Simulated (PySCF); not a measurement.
# MnBr₆−: ligand-field states, part 2 of 2

PySCF 2.14.0. Atoms count from 0. Earlier steps stand in the parts before.

## 6. Ligand-field states: state-averaged CASSCF (axial bond length × 1.1)

What the job is given:

```
{"job": {"kind": "lf", "basis": {"metal": "x2c-TZVPall", "ligand": "x2c-SVPall"}, "nevpt": true, "reuse": true}, "charge": -1, "metal": "Mn", "open_shell": "d2"}
Mn     0.000000     0.000000     0.000000
Br     0.000000     0.000000     2.541000
Br     0.000000     0.000000    -2.541000
Br     2.310000     0.000000     0.000000
Br    -2.310000     0.000000     0.000000
Br     0.000000     2.310000     0.000000
Br    -0.000000    -2.310000     0.000000
```

Method: state-averaged CASSCF of the metal d shell, SC-NEVPT2 on the averaged canonical orbitals, state-interaction spin-orbit coupling.

The log of the run:

```text
basis functions 240, electrons 236, active (2e, 5o)
start from the orbitals of the previous structure
stage 1: DIIS on the effective Fock matrix, level shift 0.30
cycle   1  E = -16779.7591864397  dE = -1.678e+04  max|g| = 3.281e+00
cycle   2  E = -16780.1046635334  dE = -3.455e-01  max|g| = 3.325e-01
cycle   3  E = -16780.1963372444  dE = -9.167e-02  max|g| = 4.810e-01
cycle   4  E = -16780.8530805205  dE = -6.567e-01  max|g| = 6.031e-01
cycle   5  E = -16780.6725471971  dE =  1.805e-01  max|g| = 9.407e-01
cycle   6  E = -16779.2044856832  dE =  1.468e+00  max|g| = 2.147e+00
cycle   7  E = -16778.3429436843  dE =  8.615e-01  max|g| = 2.503e+00
cycle   8  E = -16778.3929158793  dE = -4.997e-02  max|g| = 2.380e+00
cycle   9  E = -16778.4661245801  dE = -7.321e-02  max|g| = 2.306e+00
cycle  10  E = -16778.4914460682  dE = -2.532e-02  max|g| = 2.278e+00
...
cycle  33  E = -16781.0691575002  dE = -6.974e-03  max|g| = 4.904e-02
cycle  34  E = -16781.0711199521  dE = -1.962e-03  max|g| = 2.169e-02
cycle  35  E = -16781.0715617613  dE = -4.418e-04  max|g| = 7.251e-03
cycle  36  E = -16781.0716152008  dE = -5.344e-05  max|g| = 2.398e-03
cycle  37  E = -16781.0716232121  dE = -8.011e-06  max|g| = 9.317e-04
cycle  38  E = -16781.0716240803  dE = -8.681e-07  max|g| = 5.481e-04
cycle  39  E = -16781.0716241784  dE = -9.817e-08  max|g| = 2.182e-04
cycle  40  E = -16781.0716241928  dE = -1.432e-08  max|g| = 7.052e-05
cycle  41  E = -16781.0716241939  dE = -1.179e-09  max|g| = 2.218e-05
cycle  42  E = -16781.0716241940  dE = -8.731e-11  max|g| = 1.021e-05
cycle  43  E = -16781.0716241940  dE = -1.091e-11  max|g| = 5.505e-06
converged average energy = -16781.0716241940

 mult deg   label        CASSCF/cm-1   NEVPT2/cm-1
   1   1   1A1g                0.0           0.0
   1   1   1B1g           -11702.1       42014.9
   3   1   3A2g           -75191.4       44295.5
   3   2   3Eg            -76370.3       44356.6
   3   1   3B1g           -18704.1       44712.7
   1   1   1B1g           -60790.2       55045.6
   1   1   1A1g           -62922.9       55297.0
   1   2   1Eg            -62890.2       56605.9
   1   1   1B2g           -61819.4       58310.9
   1   1   1A1g           -10296.9       67116.6
   1   1   1A1g           -42623.4       69348.4
   3   1   3B2g           -62719.9       80512.5
   1   1   1B2g           -55756.6       80664.6
   1   2   1Eg            -54249.1       84654.1
   3   2   3Eg            -60473.6       84979.4
   3   2   3Eg            -54269.7       87100.9
   3   1   3A2g           -52730.5       90898.7
   1   2   1Eg            -50145.2       93871.4
   1   1   1A2g           -49729.9       95080.7

spin-orbit levels / cm-1
      0.00  x1  1A1g 1.00
  42014.70  x1  1B1g 1.00
  44089.41  x1  3A2g 0.67 3Eg 0.33
  44113.94  x2  3A2g 0.57 3Eg 0.43
  44193.74  x1  3Eg 1.00
  44196.22  x1  3Eg 1.00
  44511.35  x1  3Eg 1.00
  44532.20  x2  3Eg 0.57 3A2g 0.43
  44698.00  x1  3Eg 0.67 3A2g 0.33
  44712.99  x1  3B1g 1.00
  44713.01  x2  3B1g 1.00
  55053.71  x1  1B1g 1.00
  55303.17  x1  1A1g 1.00
  56611.06  x2  1Eg 1.00
  58314.64  x1  1B2g 1.00
  67116.36  x1  1A1g 1.00
  69360.92  x1  1A1g 1.00
  80493.89  x2  3B2g 1.00
  80495.65  x1  3B2g 1.00
  80651.22  x1  1B2g 1.00
  84636.54  x2  1Eg 0.94 3Eg 0.05
  84960.67  x1  3Eg 0.99
  84964.19  x1  3Eg 0.99
  84973.34  x1  3Eg 0.99
  84973.81  x1  3Eg 0.99
  84996.37  x2  3Eg 0.95 1Eg 0.05
  87107.52  x2  3Eg 0.99
  87107.78  x1  3Eg 0.99
  87110.26  x1  3Eg 0.99
  87115.59  x1  3Eg 0.99
```

Run time: 2.9 min. Hardware: 1 thread of Arm Neoverse N1, shared host; peak memory 0.77 GiB.

Warnings kept with the result: an active orbital is not mainly the metal shell.

An active orbital is only 38 % metal, under the run's own bar for a metal shell, so levels, ζ, ground spin and magnetism of this run may not be those of the metal's shell and are not read here.

## 7. Ligand-field states: state-averaged CASSCF (axial bond length × 1.2)

Settings changed since step 6:

```diff
@@ -2,4 +2,4 @@
 Mn     0.000000     0.000000     0.000000
-Br     0.000000     0.000000     2.541000
-Br     0.000000     0.000000    -2.541000
+Br     0.000000     0.000000     2.772000
+Br     0.000000     0.000000    -2.772000
 Br     2.310000     0.000000     0.000000
```

With the program's defaults for keys left out, this is: state-averaged CASSCF of the metal d shell, SC-NEVPT2 on the averaged canonical orbitals, state-interaction spin-orbit coupling.

The log of the run:

```text
basis functions 240, electrons 236, active (2e, 5o)
start from the orbitals of the previous structure
stage 1: DIIS on the effective Fock matrix, level shift 0.30
cycle   1  E = -16778.5686599783  dE = -1.678e+04  max|g| = 5.724e+00
cycle   2  E = -16780.0565645970  dE = -1.488e+00  max|g| = 4.667e-01
cycle   3  E = -16780.3197131714  dE = -2.631e-01  max|g| = 1.706e-01
cycle   4  E = -16780.0274407431  dE =  2.923e-01  max|g| = 1.117e+00
cycle   5  E = -16778.8895666745  dE =  1.138e+00  max|g| = 1.597e+00
cycle   6  E = -16778.7148271759  dE =  1.747e-01  max|g| = 1.936e+00
cycle   7  E = -16775.8820875268  dE =  2.833e+00  max|g| = 2.443e+00
cycle   8  E = -16775.3585833110  dE =  5.235e-01  max|g| = 2.929e+00
cycle   9  E = -16775.8166501846  dE = -4.581e-01  max|g| = 2.949e+00
cycle  10  E = -16776.0368690597  dE = -2.202e-01  max|g| = 3.585e+00
cycle  11  E = -16776.0854403068  dE = -4.857e-02  max|g| = 3.623e+00
cycle  12  E = -16776.0258053326  dE =  5.963e-02  max|g| = 3.663e+00
cycle  13  E = -16775.8483570841  dE =  1.774e-01  max|g| = 3.380e+00
cycle  14  E = -16776.4198269223  dE = -5.715e-01  max|g| = 3.423e+00
cycle  15  E = -16780.1676644972  dE = -3.748e+00  max|g| = 9.882e-01
stage 2: quasi-Newton rotations from the point of smallest gradient
cycle  17  E = -16780.4591015824  dE = -1.394e-01  max|g| = 2.954e-01
cycle  18  E = -16780.6299679920  dE = -1.709e-01  max|g| = 3.417e-01
cycle  20  E = -16780.7922769185  dE = -1.623e-01  max|g| = 4.314e-01
cycle  21  E = -16780.9169754863  dE = -1.247e-01  max|g| = 2.337e-01
cycle  23  E = -16780.9896023803  dE = -7.263e-02  max|g| = 1.442e-01
cycle  24  E = -16781.0191967928  dE = -2.959e-02  max|g| = 2.256e-01
cycle  27  E = -16781.0384758036  dE = -1.928e-02  max|g| = 1.043e-01
cycle  28  E = -16781.0478578343  dE = -9.382e-03  max|g| = 6.934e-02
cycle  29  E = -16781.0615986877  dE = -1.374e-02  max|g| = 7.966e-02
cycle  30  E = -16781.0652917698  dE = -3.693e-03  max|g| = 3.920e-02
cycle  31  E = -16781.0665845614  dE = -1.293e-03  max|g| = 1.072e-02
cycle  32  E = -16781.0666630701  dE = -7.851e-05  max|g| = 2.405e-03
cycle  33  E = -16781.0666753803  dE = -1.231e-05  max|g| = 1.085e-03
cycle  34  E = -16781.0666766094  dE = -1.229e-06  max|g| = 6.552e-04
cycle  35  E = -16781.0666771676  dE = -5.581e-07  max|g| = 1.864e-04
cycle  36  E = -16781.0666772421  dE = -7.450e-08  max|g| = 1.086e-04
cycle  37  E = -16781.0666772704  dE = -2.831e-08  max|g| = 4.190e-05
cycle  38  E = -16781.0666772743  dE = -3.936e-09  max|g| = 2.990e-05
cycle  39  E = -16781.0666772761  dE = -1.815e-09  max|g| = 1.453e-05
cycle  40  E = -16781.0666772763  dE = -1.601e-10  max|g| = 4.866e-06
converged average energy = -16781.0666772763

 mult deg   label        CASSCF/cm-1   NEVPT2/cm-1
   1   1   1A1g                0.0           0.0
   1   1   1B1g           -23195.9    10293896.8
   3   1   3B1g           -28830.9    10297454.0
   3   2   3Eg            -81284.9    10325921.3
   3   1   3A2g           -78738.2    10328090.5
   1   1   1A1g           -68694.1    10335978.7
   1   1   1B1g           -63982.4    10337801.7
   1   2   1Eg            -68107.1    10340219.3
   1   1   1B2g           -63483.4    10341261.6
   1   1   1B2g           -69151.6    10350822.5
   1   1   1A1g           -46984.9    10352007.0
   3   1   3B2g           -73050.6    10352372.2
   1   2   1Eg            -64485.1    10354470.8
   3   2   3Eg            -69036.9    10359674.3
   3   2   3Eg            -62930.1    10367270.6
   3   1   3A2g           -61473.4    10371942.4
   1   2   1Eg            -57368.1    10376852.4
   1   1   1A2g           -58589.7    10377470.1
   1   1   1A1g           -22960.2    10377951.2

spin-orbit levels / cm-1
      0.00  x1  1A1g 1.00
10293896.65  x1  1B1g 1.00
10297453.92  x3  3B1g 1.00
10325771.24  x1  3Eg 1.00
10325773.73  x1  3Eg 1.00
10325900.93  x2  3Eg 0.99
10326010.69  x1  3Eg 0.98
10326063.20  x1  3Eg 1.00
10328105.40  x2  3A2g 0.99
10328123.00  x1  3A2g 0.98
10335986.34  x1  1A1g 1.00
10337808.93  x1  1B1g 1.00
10340222.26  x2  1Eg 1.00
10341266.28  x1  1B2g 1.00
10350813.44  x1  1B2g 1.00
10352016.60  x1  1A1g 1.00
10352349.75  x2  3B2g 0.99
10352362.13  x1  3B2g 1.00
10354486.33  x2  1Eg 0.99
10359617.17  x1  3Eg 1.00
10359617.79  x1  3Eg 1.00
10359678.72  x2  3Eg 1.00
10359730.71  x1  3Eg 1.00
10359732.42  x1  3Eg 1.00
10367209.11  x1  3Eg 1.00
10367209.92  x1  3Eg 1.00
10367265.44  x2  3Eg 1.00
10367327.44  x1  3Eg 1.00
10367332.78  x1  3Eg 1.00
10371942.46  x2  3A2g 1.00
```

Wall time 2.7 min (1 thread of Arm Neoverse N1, shared host); peak memory 0.77 GiB.

Warnings kept with the result: an active orbital is not mainly the metal shell.

An active orbital is only 30 % metal, under the run's own bar for a metal shell, so levels, ζ, ground spin and magnetism of this run may not be those of the metal's shell and are not read here.

## 8. What came out

The summary covers parts 1 to 2.

| quantity | value |
| --- | --- |
| ligand-field states | no level gives a usable value |

What this shows: Steps 2, 3, 4, 5, 6, 7 are set aside: its active space failed the test for the metal's shell.
